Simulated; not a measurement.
# Au3S4: one candidate of a structure search

Aim: relax a trial structure of Au3S4 and see where it ends.

Method: DFT PBE, scalar-relativistic, plane waves, PAW.

1 further run of the same task is left out (it didn't finish).

## 1. Starting point

The structure is cubic, space group Pm-3m (No. 221). Conventional cell: a = 5.005 Å, b = 5.005 Å, c = 5.005 Å, α = 90.00°, β = 90.00°, γ = 90.00°. S (site symmetry m-3m) has 6 Au at 2.50 Å as nearest neighbours. S (site symmetry 4/mmm) is surrounded by 4 Au at 2.50 Å. Au (site symmetry 4/mmm) is surrounded by 6 S at 2.50 Å.

Structure file:

```cif
data_structure
_symmetry_space_group_name_H-M 'Pm-3m'
_symmetry_Int_Tables_number 221
_cell_length_a 5.0047
_cell_length_b 5.0047
_cell_length_c 5.0047
_cell_angle_alpha 90.000
_cell_angle_beta 90.000
_cell_angle_gamma 90.000
_cell_volume 125.35
loop_
_atom_site_label
_atom_site_type_symbol
_atom_site_symmetry_multiplicity
_atom_site_Wyckoff_symbol
_atom_site_fract_x
_atom_site_fract_y
_atom_site_fract_z
_atom_site_occupancy
S1 S 1 b 0.50000 0.50000 0.50000 1
S2 S 3 d 0.50000 0.00000 0.00000 1
Au1 Au 3 c 0.50000 0.50000 0.00000 1
```

Recipe of the guess: species swapped into a database cell of W3N4 (Pm-3m, No. 221), with Au on the W sites and S on the N sites. Its size is a rough estimate.

## 2. Probe: one point on a coarse mesh

input.yaml

```yaml
crystal:
  lattice:
    - [5.00469131, 0.0, 0.0]
    - [0.0, 5.00469131, 0.0]
    - [0.0, 0.0, 5.00469131]
  atoms:
    - { symbol: S, position: [0.5, 0.5, 0.5] }
    - { symbol: S, position: [0.5, 0.0, 0.0] }
    - { symbol: S, position: [0.0, 0.5, 0.0] }
    - { symbol: S, position: [0.0, 0.0, 0.5] }
    - { symbol: Au, position: [0.5, 0.5, 0.0] }
    - { symbol: Au, position: [0.0, 0.5, 0.5] }
    - { symbol: Au, position: [0.5, 0.0, 0.5] }
basis:
  ecutwfc: 420
kpoints:
  mp_grid: { grid: [4, 4, 4] }
hamiltonian:
  xc: pbe
scf:
  occupations: { method: gaussian, width: 0.1 }
  lower_state_search: "off"
output:
  forces: true
  stress: true
  eigenvalues: true
```

Launch:

```console
> dft run input.yaml --threads 1 --pin off --max-ram 2048MiB --backend cpu --events-out ev --progress --plain --runs-dir out
```

The log of the run (excerpt; [...] marks lines left out):

```text
Warning: RAYON_NUM_THREADS=1 ignored (pool sized by the plan → 1); use --threads N
[...]
Pseudopotentials: kind: paw
Pseudopotential: S, paw, valence charge 6, recommended cutoff 420 eV (normal), S.paw
Pseudopotential: Au, paw, valence charge 19, recommended cutoff 420 eV (normal), Au.paw
Functional definition: PBE
[...]
Crystal: 7 atoms, lattice volume = 125.352 Å³
Basis set: ecut = 420 eV, 2469 PW (Γ), exchange–correlation on 72×72×72 points (8 copies of the dense FFT grid, shifted against one another)
Bands: 49, of which v1, the nominal top of the filled ones, is band 41 counted from 1 (40 counted from 0)
Symmetry: 48 space group operations
Space group: Pm-3m (ITA 221), of the structure as read, at distance tolerance 5.0e-5 Å
k-points: 10 of 64
[...]
SCF iter   1: F=—  HF=-43053.354697 eV  |F-HF|=—  |Δ(HF+E_count)|=         —  Δρ=8.53e-3  dr2=2.26e-1  ethr=1.77e-3  ⟨swp⟩=7.5  Hψ=1983  notcnv=0  defer=7
[...]
SCF iter   7: F=-43053.319190 eV  HF=-43053.319190 eV  |F-HF|=1.63e-8  |Δ(HF+E_count)|=   1.74e-8  Δρ=3.42e-6  dr2=2.16e-8  ethr=1.23e-10  ⟨swp⟩=10.1  Hψ=2013  notcnv=0
[...]
SCF converged after 7 iterations
Free energy (F): -43053.319190 eV
[...]
E sigma→0 (E₀):  -43053.308723 eV
Entropy (-TS):   -0.020935 eV (-2.991 meV/atom)
Fermi energy:    12.242986 eV
[...]
--- Forces (eV/Å), atoms counted from 1 ---
  atom   1  S      0.00000000    -0.00000000     0.00000000
  atom   2  S     -0.00000000    -0.00000000     0.00000000
  atom   3  S      0.00000000     0.00000000     0.00000000
  atom   4  S      0.00000000    -0.00000000    -0.00000000
  atom   5  Au     0.00000000    -0.00000000     0.00000000
  atom   6  Au     0.00000000     0.00000000    -0.00000000
  atom   7  Au     0.00000000    -0.00000000    -0.00000000
[...]
--- Stress (GPa, compression-positive) ---
       10.484982      -0.000000       0.000000
        0.000000      10.484982       0.000000
        0.000000      -0.000000      10.484982
  P = ⅓ Tr σ = 10.4850 GPa (104.850 kbar)
--- Band table (eV; the first three rows and the last of 10) ---
[...]
```

Wall time 4.2 s (1 thread of Arm Neoverse V1, shared host); peak memory 0.37 GiB.

From the probe: pressure 10.5 GPa, largest force 0.00 eV/Å, gap on this mesh none (metal). A guess like this is first relaxed loosely on the coarse mesh.

## 3. Rough relaxation on the coarse mesh

Changes to input.yaml since step 2:

```diff
@@ -26 +26,6 @@
   eigenvalues: true
+relax:
+  adjacent_minimum: "off"
+  f_tol: 0.04
+  max_steps: 70
+  cell: { stress_tol: 0.4 }
```

Launch:

```console
> dft run input.yaml --threads 1 --pin off --max-ram 2048MiB --backend cpu --events-out ev --progress --plain --runs-dir out
```

The log of the run:

```text
Warning: RAYON_NUM_THREADS=1 ignored (pool sized by the plan → 1); use --threads N
Engine: dft, aarch64-unknown-linux-gnu
[... 4 set-up lines as earlier in the session ...]
  parameter kappa = 0.804
  parameter beta = 0.06672455060314922
  exchange = pbe_x(kappa = kappa, mu = beta*pi^2/3)
  correlation = pbe_c(beta = beta)
Crystal: 7 atoms, lattice volume = 125.352 Å³
Basis set: ecut = 420 eV, 2469 PW (Γ), exchange–correlation on 72×72×72 points (8 copies of the dense FFT grid, shifted against one another)
Bands: 49, of which v1, the nominal top of the filled ones, is band 41 counted from 1 (40 counted from 0)
[... 2 set-up lines as earlier in the session ...]
k-points: 10 of 64
Non-local potential: S, projectors of the file, l = 0: 2, l = 1: 2, l = 2: 2
Non-local potential: Au, projectors of the file, l = 0: 3, l = 1: 2, l = 2: 2, l = 3: 1
PAW form: soft (Blöchl's): semilocal exchange-correlation on the pseudo side does not see the compensation charge
PAW one-centre angular grid: S, 110 points (default); XC on 64 Gauss nodes
PAW one-centre angular grid: Au, 590 points (default); XC on 64 Gauss nodes
Initial density: superposition of atomic densities (neutral atoms: chi_scale 0, normalization atom), corrected by the library's trained network
Initial wavefunctions: pseudopotential atomic-orbital guess
Functional: x = pbe(κ = 0.804, μ = 0.2195149727645171), c = pbe(β = 0.06672455060314922)
SCF iter   1: F=—  HF=-43053.354699 eV  |F-HF|=—  |Δ(HF+E_count)|=         —  Δρ=8.53e-3  dr2=2.26e-1  ethr=1.77e-3  ⟨swp⟩=7.5  Hψ=1985  notcnv=0  defer=6
preconditioner: auto → LDOS  [insulator: Δε(μ)=0.130 eV  Ē_g=9.595 eV  σ=0.100 eV  W_gap=0.54  n_scr=32 (ndim 8)  ℏωp=25.0 eV  f_vac=0.018  D(μ)=3.60/eV (n_scr^D=26)  ε∞_Penn≈7.8  β→1.0]
SCF iter   2: F=—  HF=-43053.324995 eV  |F-HF|=—  |Δ(HF+E_count)|=   2.97e-2  Δρ=4.37e-3  dr2=3.14e-2  ethr=2.79e-4  ⟨swp⟩=2.5  Hψ=753  notcnv=0  defer=26
SCF iter   3: F=—  HF=-43053.318859 eV  |F-HF|=—  |Δ(HF+E_count)|=   6.14e-3  Δρ=6.90e-4  dr2=1.44e-3  ethr=3.88e-5  ⟨swp⟩=2.0  Hψ=700  notcnv=0  defer=26
SCF iter   4: F=—  HF=-43053.318674 eV  |F-HF|=—  |Δ(HF+E_count)|=   1.85e-4  Δρ=1.79e-4  dr2=3.64e-5  ethr=1.78e-6  ⟨swp⟩=2.0  Hψ=587  notcnv=0  defer=26
SCF iter   5: F=—  HF=-43053.319191 eV  |F-HF|=—  |Δ(HF+E_count)|=   5.16e-4  Δρ=4.92e-5  dr2=4.33e-6  ethr=4.50e-8  ⟨swp⟩=2.1  Hψ=749  notcnv=0  defer=26
SCF iter   6: F=—  HF=-43053.319190 eV  |F-HF|=—  |Δ(HF+E_count)|=   2.77e-7  Δρ=1.49e-5  dr2=1.73e-7  ethr=5.34e-9  ⟨swp⟩=2.8  Hψ=718  notcnv=0  defer=26
SCF iter   7: F=-43053.319190 eV  HF=-43053.319190 eV  |F-HF|=1.63e-8  |Δ(HF+E_count)|=   1.75e-8  Δρ=3.43e-6  dr2=2.16e-8  ethr=1.23e-10  ⟨swp⟩=10.0  Hψ=2005  notcnv=0
SCF 1 converged in 7 iterations: F = -43053.319190 eV  dr2 = 2.16e-8
relax step   1: F+E_penalty+E_count = -43053.31919030 eV  Δ(F+E_penalty+E_count) = +0.000e0 eV  max|allowed force component| = 3.925e-28 eV/Å  Δτ_max = 0.0000 Å  P = +10.485 GPa  Ω = 125.352 Å³  (7 SCF iters, dr2 threshold 1.00e-7 eV, accepted)
Crystal: 7 atoms, lattice volume = 138.408 Å³
Basis set: ecut = 420 eV, 2721 PW (Γ), exchange–correlation on 72×72×72 points (8 copies of the dense FFT grid, shifted against one another)
Initial density: handed on by an earlier stage of this run
Initial wavefunctions: those handed on with the density
iter 1 solved again at ethr=5.75e-4 eV; its pass at ethr=3.10e-3 eV (dr2=4.66e-1 eV) is discarded
SCF iter   1: F=—  HF=-43053.747787 eV  |F-HF|=—  |Δ(HF+E_count)|=         —  Δρ=1.27e-2  dr2=4.86e-1  ethr=5.75e-4  ⟨swp⟩=1.4  Hψ=2186  notcnv=0
preconditioner: auto → LDOS  [metal: Δε(μ)=0.070 eV  Ē_g=9.057 eV  σ=0.100 eV  W_gap=0.35  n_scr=32 (ndim 8)  ℏωp=23.8 eV  f_vac=0.028  D(μ)=2.99/eV (n_scr^D=18)  β→1.0]
SCF iter   2: F=—  HF=-43053.677513 eV  |F-HF|=—  |Δ(HF+E_count)|=   7.03e-2  Δρ=7.89e-3  dr2=1.51e-1  ethr=5.75e-4  ⟨swp⟩=2.2  Hψ=794  notcnv=0
SCF iter   3: F=—  HF=-43053.657502 eV  |F-HF|=—  |Δ(HF+E_count)|=   2.00e-2  Δρ=1.62e-3  dr2=6.40e-3  ethr=1.87e-4  ⟨swp⟩=2.4  Hψ=756  notcnv=0
SCF iter   4: F=—  HF=-43053.656336 eV  |F-HF|=—  |Δ(HF+E_count)|=   1.17e-3  Δρ=6.11e-4  dr2=5.23e-4  ethr=7.90e-6  ⟨swp⟩=2.2  Hψ=711  notcnv=0
SCF iter   5: F=—  HF=-43053.656625 eV  |F-HF|=—  |Δ(HF+E_count)|=   2.89e-4  Δρ=9.18e-5  dr2=1.60e-5  ethr=6.45e-7  ⟨swp⟩=2.2  Hψ=781  notcnv=0
SCF iter   6: F=-43053.656622 eV  HF=-43053.656622 eV  |F-HF|=3.84e-7  |Δ(HF+E_count)|=   2.37e-6  Δρ=1.47e-5  dr2=5.77e-7  ethr=8.64e-10  ⟨swp⟩=7.8  Hψ=2349  notcnv=0
the search or the solves at the SCF's close seem to have found levels that the self-consistency loop had missed (the run counts 1). By its estimate they hold under 1e-12 electrons; where the run keeps them, the occupations were computed again with them
SCF 2 converged in 6 iterations: F = -43053.656622 eV  dr2 = 5.77e-7
relax step   2: F+E_penalty+E_count = -43053.65662207 eV  Δ(F+E_penalty+E_count) = -3.374e-1 eV  max|allowed force component| = 1.615e-28 eV/Å  Δτ_max = 0.0000 Å  P = -1.032 GPa  Ω = 138.408 Å³  energy of the carried Pulay correction = -2.429e-3 eV  (6 SCF iters, dr2 threshold 7.00e-7 eV, accepted)
Crystal: 7 atoms, lattice volume = 137.128 Å³
iter 1 solved again at ethr=4.07e-6 eV; its pass at ethr=3.10e-3 eV (dr2=3.29e-3 eV) is discarded
SCF iter   1: F=—  HF=-43053.661966 eV  |F-HF|=—  |Δ(HF+E_count)|=         —  Δρ=1.20e-3  dr2=4.25e-3  ethr=4.07e-6  ⟨swp⟩=2.0  Hψ=2118  notcnv=0
preconditioner: auto → LDOS  [metal: Δε(μ)=0.054 eV  Ē_g=9.034 eV  σ=0.100 eV  W_gap=0.30  n_scr=32 (ndim 8)  ℏωp=23.9 eV  f_vac=0.027  D(μ)=4.64/eV (n_scr^D=32)  β→1.0]
SCF iter   2: F=—  HF=-43053.661265 eV  |F-HF|=—  |Δ(HF+E_count)|=   7.01e-4  Δρ=3.82e-4  dr2=1.58e-4  ethr=4.07e-6  ⟨swp⟩=2.0  Hψ=678  notcnv=0
SCF iter   3: F=—  HF=-43053.661718 eV  |F-HF|=—  |Δ(HF+E_count)|=   4.54e-4  Δρ=1.58e-4  dr2=4.28e-5  ethr=1.95e-7  ⟨swp⟩=2.0  Hψ=854  notcnv=0
SCF iter   4: F=—  HF=-43053.661709 eV  |F-HF|=—  |Δ(HF+E_count)|=   9.67e-6  Δρ=3.65e-5  dr2=2.84e-6  ethr=5.29e-8  ⟨swp⟩=2.4  Hψ=787  notcnv=0
SCF iter   5: F=-43053.661708 eV  HF=-43053.661708 eV  |F-HF|=1.36e-7  |Δ(HF+E_count)|=   6.19e-7  Δρ=1.17e-5  dr2=1.83e-7  ethr=8.64e-10  ⟨swp⟩=5.6  Hψ=1895  notcnv=0
SCF 3 converged in 5 iterations: F = -43053.661708 eV  dr2 = 1.83e-7
relax step   3: F+E_penalty+E_count = -43053.66170797 eV  Δ(F+E_penalty+E_count) = -5.086e-3 eV  max|allowed force component| = 2.013e-29 eV/Å  Δτ_max = 0.0000 Å  P = -0.176 GPa  Ω = 137.128 Å³  energy of the carried Pulay correction = -2.202e-3 eV  (5 SCF iters, dr2 threshold 7.00e-7 eV, accepted)
Initial wavefunctions: pseudopotential atomic-orbital guess (no wavefunctions were taken with the density)
iter 1 solved again at ethr=1.47e-7 eV; its pass at ethr=3.10e-3 eV (dr2=1.19e-4 eV) is discarded
SCF iter   1: F=—  HF=-43053.659975 eV  |F-HF|=—  |Δ(HF+E_count)|=         —  Δρ=4.32e-4  dr2=9.32e-6  ethr=1.47e-7  ⟨swp⟩=3.4  Hψ=3223  notcnv=0
preconditioner: auto → LDOS  [metal: Δε(μ)=0.062 eV  Ē_g=9.040 eV  σ=0.100 eV  W_gap=0.34  n_scr=32 (ndim 8)  ℏωp=23.9 eV  f_vac=0.027  D(μ)=4.51/eV (n_scr^D=32)  β→1.0]
SCF iter   2: F=—  HF=-43053.663688 eV  |F-HF|=—  |Δ(HF+E_count)|=   3.71e-3  Δρ=3.66e-5  dr2=1.28e-6  ethr=1.15e-8  ⟨swp⟩=2.6  Hψ=901  notcnv=0
SCF iter   3: F=—  HF=-43053.663698 eV  |F-HF|=—  |Δ(HF+E_count)|=   9.83e-6  Δρ=1.53e-5  dr2=2.71e-7  ethr=1.57e-9  ⟨swp⟩=2.0  Hψ=894  notcnv=0
SCF iter   4: F=—  HF=-43053.663698 eV  |F-HF|=—  |Δ(HF+E_count)|=   2.68e-7  Δρ=2.98e-6  dr2=8.83e-9  ethr=3.35e-10  ⟨swp⟩=2.6  Hψ=887  notcnv=0
SCF iter   5: F=-43053.663698 eV  HF=-43053.663698 eV  |F-HF|=2.18e-11  |Δ(HF+E_count)|=   1.26e-8  Δρ=6.10e-7  dr2=7.90e-10  ethr=5.53e-12  ⟨swp⟩=5.7  Hψ=1814  notcnv=0
SCF 4 converged in 5 iterations: F = -43053.663698 eV  dr2 = 7.90e-10
relax step   4: F+E_penalty+E_count = -43053.66369792 eV  Δ(F+E_penalty+E_count) = -1.990e-3 eV  max|allowed force component| = 1.223e-29 eV/Å  Δτ_max = 0.0000 Å  P = -0.180 GPa  Ω = 137.128 Å³  stress off target by 1.80e-1 GPa  SCF on the basis re-selected at this cell (its energy is not comparable with the rows above)  (5 SCF iters)
basis re-selected at this cell: Δ(F+E_penalty+E_count) = -1.990e-3 eV, ΔP = -0.003 GPa vs the last step (what re-selecting the basis moved, of the pressure what is left beyond the Pulay correction that the steps carried, after the strain that the cell walked since its last selection, with what the two solves' SCF thresholds leave and, on support functions, any second-order correction that the steps lacked; it is no measure of the basis error at this ecutwfc). This SCF's stress stands 1.80e-1 GPa from its target on what of the cell is left free (relax.cell.stress_tol is 4.00e-1 GPa) and its largest allowed force component is 1.22e-29 eV/Å (relax.f_tol is 4.00e-2 eV/Å): within both
SCF converged after 5 iterations
Free energy (F): -43053.663698 eV
Harris-Foulkes:  -43053.663698 eV  (|F-HF|=2.18e-11)
Internal energy: -43053.641121 eV  (E = F + TS)
E sigma→0 (E₀):  -43053.652409 eV
Entropy (-TS):   -0.022577 eV (-3.225 meV/atom)
Fermi energy:    10.538647 eV
--- Per-component energies (eV) ---
  E_band       = -1082.554912
  E_kinetic    = 2230.353280
  E_local      = -8660.891536  (includes V_loc(G=0)·N_el)
  E_nonlocal   = 337.201300
  E_hartree    = 3641.102249
  E_xc         = -1067.330456
  E_vxc        = -1168.802615  (∫ρ·V_xc dr)
  E_paw        = -31519.727091  (= ΣΔE_a)
  E_vpaw       = -1102.624563  (= ΣTr[D̂ρ^β])
  E_aug_tail   = 0.004278  (compensation charges beyond the density's cutoff)
  E_ewald      = -8014.353145
  E_smearing   = -0.022577  (= −TS)
  E_closure    = 0.000000  (closes the sum)
  Σ components = -43053.663698   (vs F -43053.663698, Δ=0.00e0)
--- Forces (eV/Å), atoms counted from 1 ---
  atom   1  S      0.00000000    -0.00000000     0.00000000
  atom   2  S     -0.00000000     0.00000000     0.00000000
  atom   3  S      0.00000000     0.00000000    -0.00000000
  atom   4  S     -0.00000000     0.00000000    -0.00000000
  atom   5  Au     0.00000000     0.00000000     0.00000000
  atom   6  Au     0.00000000     0.00000000     0.00000000
  atom   7  Au    -0.00000000    -0.00000000     0.00000000
  max |Σ_I F_I| component: 3.29e-29 eV/Å
--- Stress (GPa, compression-positive) ---
       -0.179624       0.000000       0.000000
        0.000000      -0.179624       0.000000
        0.000000       0.000000      -0.179624
  P = ⅓ Tr σ = -0.1796 GPa (-1.796 kbar)
--- Band table (eV; the first three rows and the last of 10) ---
  k-point 0: bands = ["-94.9568", "-94.9566", "-94.9566", "-46.4092", "-46.4092", "-46.4092", "-46.4082", "-46.4082", "-46.4082", "-46.3650", "-46.3650", "-46.3650", "-3.6300", "-2.2906", "-1.8397", "-1.8397", "5.6815", "5.6815", "5.6815", "5.7756", "5.7756", "5.7756", "6.3486", "6.3486", "6.5828", "6.6904", "6.6904", "6.6904", "7.3126", "7.3126", "7.3126", "7.6062", "7.6062", "7.9428", "7.9428", "7.9428", "8.3299", "8.3299", "8.3299", "8.3554", "10.0461", "10.0461", "10.0461", "10.5066", "10.5066", "11.7922", "16.9868", "18.6969", "18.6969"]
  k-point 1: bands = ["-94.9567", "-94.9566", "-94.9566", "-46.4091", "-46.4090", "-46.4090", "-46.4083", "-46.4083", "-46.4082", "-46.3652", "-46.3651", "-46.3651", "-3.4359", "-2.2482", "-1.9218", "-1.7033", "4.6955", "5.3875", "5.5286", "5.5455", "5.5455", "5.7044", "5.7044", "5.8110", "6.3832", "6.6103", "6.6103", "6.6504", "7.2270", "7.3094", "7.3094", "7.3131", "7.9020", "8.1632", "8.1843", "8.1843", "8.5563", "8.5563", "8.5948", "8.8229", "9.6336", "10.1270", "10.1270", "11.8188", "12.5856", "13.5239", "17.7088", "18.7411", "18.7411"]
  k-point 2: bands = ["-94.9567", "-94.9566", "-94.9566", "-46.4090", "-46.4087", "-46.4087", "-46.4085", "-46.4085", "-46.4083", "-46.3654", "-46.3652", "-46.3652", "-3.1769", "-2.2774", "-1.9975", "-1.5526", "4.3122", "4.4641", "4.7348", "5.4443", "5.4443", "5.6223", "5.6223", "5.8501", "6.3963", "6.5151", "6.5151", "6.6066", "7.1789", "7.3135", "7.3665", "7.3665", "7.9311", "8.1805", "8.3743", "8.3743", "8.7463", "8.7710", "8.7710", "9.0587", "9.3380", "10.2103", "10.2103", "14.7482", "14.8854", "15.1668", "18.2443", "18.3901", "18.8083"]
  k-point 9: bands = ["-94.9566", "-94.9566", "-94.9566", "-46.4117", "-46.4117", "-46.4117", "-46.4055", "-46.4055", "-46.4055", "-46.3716", "-46.3623", "-46.3623", "-2.5236", "-1.6045", "-1.6045", "-1.6045", "3.1996", "3.1996", "3.1996", "4.6014", "4.6014", "4.6014", "4.7434", "4.7434", "4.7434", "5.0152", "6.6974", "6.6974", "7.0434", "7.0434", "7.0434", "7.5332", "7.5332", "7.5332", "9.4475", "10.8457", "10.8457", "12.3751", "12.3751", "12.3751", "12.7268", "12.7268", "12.7268", "14.4611", "15.0403", "15.0403", "15.0403", "16.8938", "16.8938"]
--- Relaxed structure (3 steps of the walk, 3 accepted, 1 SCFs on fresh bases) ---
  F+E_penalty+E_count = -43053.66369792 eV   max|allowed force component| = 1.223e-29 eV/Å   (the final SCF, on the basis selected at the relaxed cell)
  cell:  # Å, volume = 137.1279 Å³
    - [5.156739898414566, 2.0703746902162785e-33, -5.135813185032628e-34]
    - [2.0703746902162785e-33, 5.156739898414566, -1.6049416203226965e-35]
    - [-5.135813185032628e-34, 1.6049416203226965e-35, 5.156739898414566]
  atoms:
    - { symbol: S, position: [0.5, 0.5, 0.5] }
    - { symbol: S, position: [0.5, 2.345599526253869e-34, 1.0261997927362931e-34] }
    - { symbol: S, position: [2.3162795321762362e-33, 0.5, 1.0261997927362933e-34] }
    - { symbol: S, position: [2.111039573628708e-33, -7.329998519563769e-35, 0.5] }
    - { symbol: Au, position: [0.5, 0.5, -3.0785993782096132e-34] }
    - { symbol: Au, position: [-7.623198460329827e-34, 0.5, 0.5] }
    - { symbol: Au, position: [0.5, 2.3455995262553856e-34, 0.5] }
```

Wall time 17 s (1 thread of Arm Neoverse V1, shared host); peak memory 0.38 GiB.

Step by step:

| step | E - E(step 1) (eV/cell) | largest force component (eV/Å) | pressure (GPa) | volume (Å³) |
| --- | --- | --- | --- | --- |
| 1 | 0.0000 | 0.0000 | 10.48 | 125.35 |
| 2 | -0.3374 | 0.0000 | -1.03 | 138.41 |
| 3 | -0.3425 | 0.0000 | -0.18 | 137.13 |
| 4 | -0.3445 | 0.0000 | -0.18 | 137.13 |

Step 1 is the start. Step 4 repeats the geometry before it on a plane-wave basis chosen anew for that cell, so its energy need not be comparable with the rows above.

|  | before | after | change |
| --- | --- | --- | --- |
| a (Å) | 5.005 | 5.157 | +3.0 % |
| b (Å) | 5.005 | 5.157 | +3.0 % |
| c (Å) | 5.005 | 5.157 | +3.0 % |
| volume (Å³/atom) | 17.91 | 19.59 | +9.4 % |
| shortest distance (Å) | 2.502 | 2.578 | +3.0 % |
| space group (0.01 Å) | Pm-3m | Pm-3m | same |

The run keeps the 48 symmetry operations of the start, so it could not have lowered the symmetry.

[end of part 1 of 2]
